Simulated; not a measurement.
# SiGeO4: one candidate of a structure search, part 4 of 4

Aim: relax a trial structure of SiGeO4 and see where it ends.

DFT PBE, scalar-relativistic, plane waves, PAW. Earlier steps stand in the parts before.

### Step 5. A run with other settings

Input file input.yaml:

```yaml
crystal:
  lattice:
    - [5.3076207029, 0.0, 0.0]
    - [0.0, 5.3076207029, 0.0]
    - [0.0, 0.0, 8.3421819089]
  atoms:
    - { symbol: Si, position: [0.5, 0.0, 0.0] }
    - { symbol: Si, position: [0.0, 0.5, 0.5] }
    - { symbol: Ge, position: [0.0, 0.0, 0.25] }
    - { symbol: Ge, position: [0.0, 0.0, 0.75] }
    - { symbol: O, position: [0.2830607713, 0.0, 0.1445146027] }
    - { symbol: O, position: [0.7169392287, 0.0, 0.1445146027] }
    - { symbol: O, position: [0.2830607713, 0.0, 0.8554853973] }
    - { symbol: O, position: [0.7169392287, 0.0, 0.8554853973] }
    - { symbol: O, position: [0.0, 0.2830607713, 0.3554853973] }
    - { symbol: O, position: [0.0, 0.7169392287, 0.3554853973] }
    - { symbol: O, position: [0.0, 0.2830607713, 0.6445146027] }
    - { symbol: O, position: [0.0, 0.7169392287, 0.6445146027] }
basis:
  ecutwfc: 420
kpoints:
  mp_grid: { grid: [6, 5, 5] }
hamiltonian:
  xc: pbe
scf:
  occupations: { method: gaussian, width: 0.02 }
  max_iter: 60
output:
  forces: true
  eigenvalues: true
  stress: true
```

The run is started by

```sh
dft run input.yaml --threads 1 --pin off --max-ram 2560MiB --backend cpu --events-out ev --progress --plain --runs-dir out
```

Standard output (excerpt; [...] marks lines left out):

```text
Warning: crystal.symmetry: narrowed to the stabiliser of the k-point mesh — unitary ops 16 → 8; excluded 8 operations that carry a point of the 6×5×5 mesh (shift [0, 0, 0]) off the mesh (the run samples exactly the mesh kpoints.mp_grid names, as under crystal.symmetry.detect: false, and [...]
Warning: RAYON_NUM_THREADS=1 ignored (pool sized by the plan → 1); use --threads N
[...]
Pseudopotentials: kind: paw
Pseudopotential: Si, paw, valence charge 4, recommended cutoff 420 eV (normal), Si.paw
Pseudopotential: Ge, paw, valence charge 14, recommended cutoff 420 eV (normal), Ge.paw
[...]
  atom   2  Si     0.00000000     0.00000000     0.00000000
  atom   3  Ge     0.00000000     0.00000000     0.00013179
  atom   4  Ge     0.00000000     0.00000000    -0.00013179
  atom   5  O      0.00579858     0.00000000    -0.00102287
  atom   6  O     -0.00579858     0.00000000    -0.00102287
  atom   7  O      0.00579858     0.00000000     0.00102287
  atom   8  O     -0.00579858     0.00000000     0.00102287
[...]
--- Stress (GPa, compression-positive) ---
        0.007790       0.000000       0.000000
        0.000000       0.007450       0.000000
        0.000000       0.000000       0.008848
  P = ⅓ Tr σ = 0.0080 GPa (0.080 kbar)
--- Band table (eV; the first three rows and the last of 36) ---
[...]
```

It took 17 s on 1 thread of Arm Neoverse V2, shared host; peak memory 0.61 GiB.

### Step 6. A look at that input

This run ends as converged, with warnings (symmetry narrowed by mesh). Its log warns: «crystal.symmetry: narrowed to the stabiliser of the k-point mesh — unitary ops 16 → 8; excluded 8 operations that carry a point of the 6×5×5 mesh (shift [0, 0 ...»

The suspect setting: kpoints.mp_grid.grid is [6, 5, 5]. What could go wrong: uneven k-mesh. No harm here: the energy lies within 1 meV an atom of the sound run's.

To undo it: set kpoints.mp_grid.grid to [6, 6, 4].

| run | ending | energy change | pressure (GPa) | gap (eV) | force (eV/Å) | cycles | time |
| --- | --- | --- | --- | --- | --- | --- | --- |
| step 4 | converged | 0 | 0.0 | 1.73 | 0.01 | - | 93 s |
| altered | converged | 0.0 meV/atom | 0.0 | 1.73 | 0.01 | 7 | 17 s |

Changing the k-point mesh leaves the energy as it was (0.0 meV/atom).

### Step 7. Outcome

This closing draws on all 4 parts. Changes of volume or cell count from the first structure of part 1.

| quantity | value |
| --- | --- |
| symmetry at the end (tolerance 0.02 Å) | space group P4_2/mmc (No. 131) |
| conventional cell | a = 5.308 Å, b = 5.308 Å, c = 8.342 Å, α = 90.00°, β = 90.00°, γ = 90.00° |
| volume | 19.58 Å³/atom |
| energy over the elements (uncorrected; H, N, O, F and Cl as molecules) | -1.63 eV/atom |
| gap on the mesh | 1.73 eV |

What this shows: The space group P4_2/mmc (No. 131) is kept, and the volume per atom grows by 9.2 % from the first guess. It lies below the elements, which doesn't yet make it stable: competing phases were not computed in this session. No finished test with a distortion of lower symmetry is shown, so the end may be a saddle point.
